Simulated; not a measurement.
# AuBr: geometry and frequencies at several levels

The task, for AuBr: geometry and frequencies at several levels.

Program: an electronic-structure code. Level of theory: the levels named in each step. These are calculated values, not measurements.

### Step 1. The structure to begin with

Bond lengths: Br1–Au2 2.345 Å.

As a file:

```xyz
2

Br    0.0000    0.0000    0.0000
Au    0.0000    0.0000    2.3454
```

### Step 2. A rough first relaxation, PBE-D4/def2-SVP

This run stands in another session on the same molecule. It ended at:

```xyz
2

Br    0.0000    0.0000   -0.0159
Au    0.0000    0.0000    2.3613
```

### Step 3. Relaxation, HF/def2-SVP

Input file input.yaml:

```yaml
crystal:
  periodic: [false, false, false]
  atoms:
    - { symbol: Br, position_ang: [0.0, 0.0, -0.01594833] }
    - { symbol: Au, position_ang: [0.0, 0.0, 2.36130833] }
basis:
  gaussian: { orbitals: def2-SVP }
hamiltonian:
  xc: hf
relax:
  f_tol: 0.002
  max_steps: 150
```

The run is started by

```
> dft run input.yaml --threads 2 --pin off --max-ram 5120MiB --backend cpu --events-out ev --progress --plain --runs-dir out
```

The log of the run:

```text
Warning: RAYON_NUM_THREADS=2 ignored (pool sized by the plan → 2); use --threads N
The last accepted step is kept in <dir> (removed where the run ends without a failure and the disk answers)
Engine: dft, x86_64-unknown-linux-gnu
Functional definition: HF
  exchange = exact_x
  correlation = 0
691 factors; integrals over basis functions are off by at most 4.0e-4 eV
mean field evaluation 1: about -73658.3090 eV, gradient 1.6e1 eV
mean field evaluation 2: about -73658.3926 eV, gradient 1.6e1 eV
mean field evaluation 4: about -73659.0425 eV, gradient 1.5e0 eV
mean field evaluation 8: about -73659.0771 eV, gradient 3.0e-1 eV
mean field evaluation 16: about -73646.4880 eV, gradient 3.2e1 eV
mean field -73659.07889739 eV, -2706.9212215623 hartree, gradient 6.7e-5 eV, S^2 0.000000; 0 other end points of the search recorded, 0 dependent functions left out
the calculation of the forces begins
reference -73659.07889739 eV, -2706.9212215623 hartree; 27, 27 occupied and 37, 37 virtual orbitals, 691 factors
relax step   1: F+E_penalty+E_count = -73659.07889739 eV  Δ(F+E_penalty+E_count) = +0.000e0 eV  max|allowed force component| = 7.959e-1 eV/Å  Δτ_max = 0.0000 Å  (47 SCF iters, accepted)
these checks for a lower state are left out or cut short: starts, cluster_reference, orbital_swaps, neighbouring_geometries, increment
691 factors; integrals over basis functions are off by at most 3.1e-4 eV
mean field -73659.10117123 eV, -2706.9220401109 hartree, gradient 1.5e-5 eV, S^2 0.000000; 0 other end points of the search recorded, 0 dependent functions left out
the calculation of the forces begins
reference -73659.10117123 eV, -2706.9220401109 hartree; 27, 27 occupied and 37, 37 virtual orbitals, 691 factors
relax step   2: F+E_penalty+E_count = -73659.10117123 eV  Δ(F+E_penalty+E_count) = -2.227e-2 eV  max|allowed force component| = 1.811e-1 eV/Å  Δτ_max = 0.0397 Å  (45 SCF iters, accepted)
these checks for a lower state are left out or cut short: starts, cluster_reference, orbital_swaps, neighbouring_geometries, increment
691 factors; integrals over basis functions are off by at most 3.3e-4 eV
mean field evaluation 32: about -73658.9851 eV, gradient 3.7e0 eV
mean field -73659.10271409 eV, -2706.9220968098 hartree, gradient 1.5e-5 eV, S^2 0.000000; 0 other end points of the search recorded, 0 dependent functions left out
the calculation of the forces begins
reference -73659.10271409 eV, -2706.9220968098 hartree; 27, 27 occupied and 37, 37 virtual orbitals, 691 factors
relax step   3: F+E_penalty+E_count = -73659.10271409 eV  Δ(F+E_penalty+E_count) = -1.543e-3 eV  max|allowed force component| = 7.661e-3 eV/Å  Δτ_max = 0.0088 Å  (47 SCF iters, accepted)
these checks for a lower state are left out or cut short: starts, cluster_reference, orbital_swaps, neighbouring_geometries, increment
691 factors; integrals over basis functions are off by at most 3.3e-4 eV
mean field -73659.10271672 eV, -2706.9220969066 hartree, gradient 1.3e-5 eV, S^2 0.000000; 0 other end points of the search recorded, 0 dependent functions left out
the calculation of the forces begins
reference -73659.10271672 eV, -2706.9220969066 hartree; 27, 27 occupied and 37, 37 virtual orbitals, 691 factors
relax step   4: F+E_penalty+E_count = -73659.10271672 eV  Δ(F+E_penalty+E_count) = -2.634e-6 eV  max|allowed force component| = 9.653e-6 eV/Å  Δτ_max = 0.0003 Å  (29 SCF iters, accepted)
691 factors; integrals over basis functions are off by at most 3.3e-4 eV
mean field evaluation 64: about -73646.3305 eV, gradient 3.2e1 eV
mean field -73659.10271672 eV, -2706.9220969066 hartree, gradient 1.3e-5 eV, S^2 0.000000; 1 other end points of the search recorded, 0 dependent functions left out
the calculation of the forces begins
reference -73659.10271672 eV, -2706.9220969066 hartree; 27, 27 occupied and 37, 37 virtual orbitals, 691 factors
Total energy: -73659.10271672 eV, -2706.9220969066 hartree
Atom 0 at     0.000000    -0.000000    -0.047236 Å, force    -0.000000     0.000000    -0.000010 eV/Å
Atom 1 at    -0.000000     0.000000     2.392596 Å, force     0.000000    -0.000000     0.000010 eV/Å
Dipole moment:     0.000000     0.000000     1.139997 e Å
```

Run time: 16 s. Hardware: 2 threads of AMD EPYC (Zen 3), shared host; peak memory 0.13 GiB.

Relaxation path:

| step | E - E(step 1) (eV) | largest force component (eV/Å) |
| --- | --- | --- |
| 1 | 0.0000 | 0.7959 |
| 2 | -0.0223 | 0.1811 |
| 3 | -0.0238 | 0.0077 |
| 4 | -0.0238 | 0.0000 |

Step 1 is the start.

Before: Bond lengths: Br1–Au2 2.377 Å.

After: Bond lengths: Br1–Au2 2.440 Å.

### Step 4. Frequencies, HF/def2-SVP

Input file input.yaml:

```yaml
crystal:
  periodic: [false, false, false]
  atoms:
    - { symbol: Br, position_ang: [0.0, 0.0, -0.04723598] }
    - { symbol: Au, position_ang: [0.0, 0.0, 2.39259598] }
basis:
  gaussian: { orbitals: def2-SVP }
hamiltonian:
  xc: hf
phonons: {}
```

The run is started by

```
> dft run input.yaml --threads 2 --pin off --max-ram 5120MiB --backend cpu --events-out ev --progress --plain --runs-dir out
```

The log of the run:

```text
Warning: RAYON_NUM_THREADS=2 ignored (pool sized by the plan → 2); use --threads N
Engine: dft, x86_64-unknown-linux-gnu
Functional definition: HF
  exchange = exact_x
  correlation = 0
692 factors; integrals over basis functions are off by at most 2.6e-4 eV
mean field evaluation 1: about -73658.3253 eV, gradient 1.6e1 eV
mean field evaluation 2: about -73658.4014 eV, gradient 1.6e1 eV
mean field evaluation 4: about -73659.0660 eV, gradient 1.5e0 eV
mean field evaluation 8: about -73659.1023 eV, gradient 1.4e-1 eV
mean field evaluation 16: about -73642.0395 eV, gradient 6.3e1 eV
mean field -73659.10272676 eV, -2706.9220972755 hartree, gradient 6.8e-5 eV, S^2 0.000000; 0 other end points of the search recorded, 0 dependent functions left out
the calculation of the forces begins
reference -73659.10272676 eV, -2706.9220972755 hartree; 27, 27 occupied and 37, 37 virtual orbitals, 692 factors
these checks for a lower state are left out or cut short: stability, starts, cluster_reference, orbital_swaps, neighbouring_geometries, increment
692 factors; integrals over basis functions are off by at most 2.6e-4 eV
mean field -73659.10272676 eV, -2706.9220972755 hartree, gradient 1.8e-7 eV, S^2 0.000000; 0 other end points of the search recorded, 0 dependent functions left out
the calculation of the forces begins
reference -73659.10272676 eV, -2706.9220972755 hartree; 27, 27 occupied and 37, 37 virtual orbitals, 692 factors
these checks for a lower state are left out or cut short: stability, starts, cluster_reference, orbital_swaps, neighbouring_geometries, increment
692 factors; integrals over basis functions are off by at most 2.6e-4 eV
mean field evaluation 32: about -73659.1027 eV, gradient 1.9e-6 eV
mean field -73659.10272676 eV, -2706.9220972755 hartree, gradient 1.8e-7 eV, S^2 0.000000; 0 other end points of the search recorded, 0 dependent functions left out
the calculation of the forces begins
reference -73659.10272676 eV, -2706.9220972755 hartree; 27, 27 occupied and 37, 37 virtual orbitals, 692 factors
these checks for a lower state are left out or cut short: stability, starts, cluster_reference, orbital_swaps, neighbouring_geometries, increment
692 factors; integrals over basis functions are off by at most 2.6e-4 eV
mean field -73659.10272676 eV, -2706.9220972755 hartree, gradient 1.8e-7 eV, S^2 0.000000; 0 other end points of the search recorded, 0 dependent functions left out
the calculation of the forces begins
reference -73659.10272676 eV, -2706.9220972755 hartree; 27, 27 occupied and 37, 37 virtual orbitals, 692 factors
these checks for a lower state are left out or cut short: stability, starts, cluster_reference, orbital_swaps, neighbouring_geometries, increment
692 factors; integrals over basis functions are off by at most 2.6e-4 eV
mean field -73659.10272676 eV, -2706.9220972755 hartree, gradient 1.8e-7 eV, S^2 0.000000; 0 other end points of the search recorded, 0 dependent functions left out
the calculation of the forces begins
reference -73659.10272676 eV, -2706.9220972755 hartree; 27, 27 occupied and 37, 37 virtual orbitals, 692 factors
these checks for a lower state are left out or cut short: stability, starts, cluster_reference, orbital_swaps, neighbouring_geometries, increment
692 factors; integrals over basis functions are off by at most 2.6e-4 eV
mean field -73659.10269182 eV, -2706.9220959915 hartree, gradient 8.3e-6 eV, S^2 0.000000; 0 other end points of the search recorded, 0 dependent functions left out
the calculation of the forces begins
reference -73659.10269182 eV, -2706.9220959915 hartree; 27, 27 occupied and 37, 37 virtual orbitals, 692 factors
these checks for a lower state are left out or cut short: stability, starts, cluster_reference, orbital_swaps, neighbouring_geometries, increment
692 factors; integrals over basis functions are off by at most 2.5e-4 eV
mean field -73659.10269218 eV, -2706.9220960046 hartree, gradient 8.1e-6 eV, S^2 0.000000; 0 other end points of the search recorded, 0 dependent functions left out
the calculation of the forces begins
reference -73659.10269218 eV, -2706.9220960046 hartree; 27, 27 occupied and 37, 37 virtual orbitals, 692 factors
these checks for a lower state are left out or cut short: stability, starts, cluster_reference, orbital_swaps, neighbouring_geometries, increment
692 factors; integrals over basis functions are off by at most 2.6e-4 eV
mean field evaluation 64: about -73659.1027 eV, gradient 1.1e-1 eV
mean field -73659.10272676 eV, -2706.9220972755 hartree, gradient 1.8e-7 eV, S^2 0.000000; 0 other end points of the search recorded, 0 dependent functions left out
the calculation of the forces begins
reference -73659.10272676 eV, -2706.9220972755 hartree; 27, 27 occupied and 37, 37 virtual orbitals, 692 factors
these checks for a lower state are left out or cut short: stability, starts, cluster_reference, orbital_swaps, neighbouring_geometries, increment
692 factors; integrals over basis functions are off by at most 2.6e-4 eV
mean field -73659.10272676 eV, -2706.9220972755 hartree, gradient 1.8e-7 eV, S^2 0.000000; 0 other end points of the search recorded, 0 dependent functions left out
the calculation of the forces begins
reference -73659.10272676 eV, -2706.9220972755 hartree; 27, 27 occupied and 37, 37 virtual orbitals, 692 factors
these checks for a lower state are left out or cut short: stability, starts, cluster_reference, orbital_swaps, neighbouring_geometries, increment
692 factors; integrals over basis functions are off by at most 2.6e-4 eV
mean field -73659.10272676 eV, -2706.9220972755 hartree, gradient 1.8e-7 eV, S^2 0.000000; 0 other end points of the search recorded, 0 dependent functions left out
the calculation of the forces begins
reference -73659.10272676 eV, -2706.9220972755 hartree; 27, 27 occupied and 37, 37 virtual orbitals, 692 factors
these checks for a lower state are left out or cut short: stability, starts, cluster_reference, orbital_swaps, neighbouring_geometries, increment
692 factors; integrals over basis functions are off by at most 2.6e-4 eV
mean field -73659.10272676 eV, -2706.9220972755 hartree, gradient 1.8e-7 eV, S^2 0.000000; 0 other end points of the search recorded, 0 dependent functions left out
the calculation of the forces begins
reference -73659.10272676 eV, -2706.9220972755 hartree; 27, 27 occupied and 37, 37 virtual orbitals, 692 factors
these checks for a lower state are left out or cut short: stability, starts, cluster_reference, orbital_swaps, neighbouring_geometries, increment
692 factors; integrals over basis functions are off by at most 2.5e-4 eV
mean field evaluation 96: about -73659.1027 eV, gradient 8.1e-6 eV
mean field -73659.10269218 eV, -2706.9220960046 hartree, gradient 8.1e-6 eV, S^2 0.000000; 0 other end points of the search recorded, 0 dependent functions left out
the calculation of the forces begins
reference -73659.10269218 eV, -2706.9220960046 hartree; 27, 27 occupied and 37, 37 virtual orbitals, 692 factors
these checks for a lower state are left out or cut short: stability, starts, cluster_reference, orbital_swaps, neighbouring_geometries, increment
692 factors; integrals over basis functions are off by at most 2.6e-4 eV
mean field -73659.10269182 eV, -2706.9220959915 hartree, gradient 8.3e-6 eV, S^2 0.000000; 0 other end points of the search recorded, 0 dependent functions left out
the calculation of the forces begins
reference -73659.10269182 eV, -2706.9220959915 hartree; 27, 27 occupied and 37, 37 virtual orbitals, 692 factors
Total energy: -73659.10272676 eV, -2706.9220972755 hartree
Atom 0 at     0.000000     0.000000    -0.047236 Å, force     0.000000     0.000000    -0.000019 eV/Å
Atom 1 at     0.000000     0.000000     2.392596 Å, force    -0.000000    -0.000000     0.000019 eV/Å
Dipole moment:     0.000000     0.000000     1.139999 e Å
Vibrations: 230.69 cm⁻¹, zero-point energy 0.014301 eV
```

Run time: 36 s. Hardware: 2 threads of AMD EPYC (Zen 3), shared host; peak memory 0.13 GiB.

Harmonic frequencies (cm⁻¹; negative: imaginary): 231.

### Step 5. Relaxation, LDA/def2-SVP

Input file input.yaml:

```yaml
crystal:
  periodic: [false, false, false]
  atoms:
    - { symbol: Br, position_ang: [0.0, 0.0, -0.01594833] }
    - { symbol: Au, position_ang: [0.0, 0.0, 2.36130833] }
basis:
  gaussian: { orbitals: def2-SVP }
hamiltonian:
  xc: lda
relax:
  f_tol: 0.002
  max_steps: 150
```

The run is started by

```
> dft run input.yaml --threads 2 --pin off --max-ram 5120MiB --backend cpu --events-out ev --progress --plain --runs-dir out
```

The log of the run:

```text
Warning: RAYON_NUM_THREADS=2 ignored (pool sized by the plan → 2); use --threads N
The last accepted step is kept in <dir> (removed where the run ends without a failure and the disk answers)
Engine: dft, x86_64-unknown-linux-gnu
Functional definition: SPW92
  exchange = slater_x
  correlation = pw_c
665 factors; their error is unknown
mean field evaluation 1: about -73628.9787 eV, gradient 1.6e1 eV
mean field evaluation 2: about -73627.8521 eV, gradient 2.5e1 eV
mean field evaluation 4: about -73629.4942 eV, gradient 2.7e0 eV
mean field evaluation 8: about -73629.4575 eV, gradient 2.2e-2 eV
mean field -73629.45754604 eV, -2705.8326569782 hartree, gradient 6.4e-5 eV, S^2 0.000000; 0 other end points of the search recorded, 0 dependent functions left out
the calculation of the forces begins
reference -73629.45757553 eV, -2705.8326580618 hartree; 27, 27 occupied and 37, 37 virtual orbitals, 665 factors
relax step   1: F+E_penalty+E_count = -73629.45754604 eV  Δ(F+E_penalty+E_count) = +0.000e0 eV  max|allowed force component| = 6.829e-1 eV/Å  Δτ_max = 0.0000 Å  (24 SCF iters, accepted)
these checks for a lower state are left out or cut short: starts, cluster_reference, orbital_swaps, neighbouring_geometries, increment
665 factors; their error is unknown
mean field evaluation 16: about -73629.5283 eV, gradient 7.1e-2 eV
mean field -73629.47445161 eV, -2705.8332782462 hartree, gradient 1.5e-5 eV, S^2 0.000000; 0 other end points of the search recorded, 0 dependent functions left out
the calculation of the forces begins
reference -73629.47448076 eV, -2705.8332793175 hartree; 27, 27 occupied and 37, 37 virtual orbitals, 665 factors
relax step   2: F+E_penalty+E_count = -73629.47445161 eV  Δ(F+E_penalty+E_count) = -1.691e-2 eV  max|allowed force component| = 2.352e-1 eV/Å  Δτ_max = 0.0341 Å  (28 SCF iters, accepted)
these checks for a lower state are left out or cut short: starts, cluster_reference, orbital_swaps, neighbouring_geometries, increment
665 factors; their error is unknown
mean field -73629.47625319 eV, -2705.8333444534 hartree, gradient 9.0e-6 eV, S^2 0.000000; 0 other end points of the search recorded, 0 dependent functions left out
the calculation of the forces begins
reference -73629.47628242 eV, -2705.8333455273 hartree; 27, 27 occupied and 37, 37 virtual orbitals, 665 factors
relax step   3: F+E_penalty+E_count = -73629.47625319 eV  Δ(F+E_penalty+E_count) = -1.802e-3 eV  max|allowed force component| = 4.420e-4 eV/Å  Δτ_max = 0.0078 Å  (27 SCF iters, accepted)
665 factors; their error is unknown
mean field evaluation 32: about -73629.4763 eV, gradient 9.0e-6 eV
mean field -73629.47625319 eV, -2705.8333444534 hartree, gradient 9.0e-6 eV, S^2 0.000000; 1 other end points of the search recorded, 0 dependent functions left out
the calculation of the forces begins
reference -73629.47628242 eV, -2705.8333455273 hartree; 27, 27 occupied and 37, 37 virtual orbitals, 665 factors
Total energy: -73629.47628242 eV, -2705.8333455273 hartree
Atom 0 at     0.000000    -0.000000     0.010365 Å, force     0.000000     0.000000     0.000442 eV/Å
Atom 1 at    -0.000000     0.000000     2.334995 Å, force     0.000000    -0.000000    -0.000442 eV/Å
Dipole moment:     0.000000    -0.000000     0.481559 e Å
```

It took 10 s on 2 threads of AMD EPYC (Zen 3), shared host; peak memory 0.12 GiB.

Relaxation path:

| step | energy from step 1 (eV) | largest force component (eV/Å) |
| --- | --- | --- |
| 1 | 0.0000 | 0.6829 |
| 2 | -0.0169 | 0.2352 |
| 3 | -0.0187 | 0.0004 |

Step 1 is the start.

Before: Bond lengths: Br1–Au2 2.377 Å.

After: Bond lengths: Br1–Au2 2.325 Å.

[end of part 1 of 2]
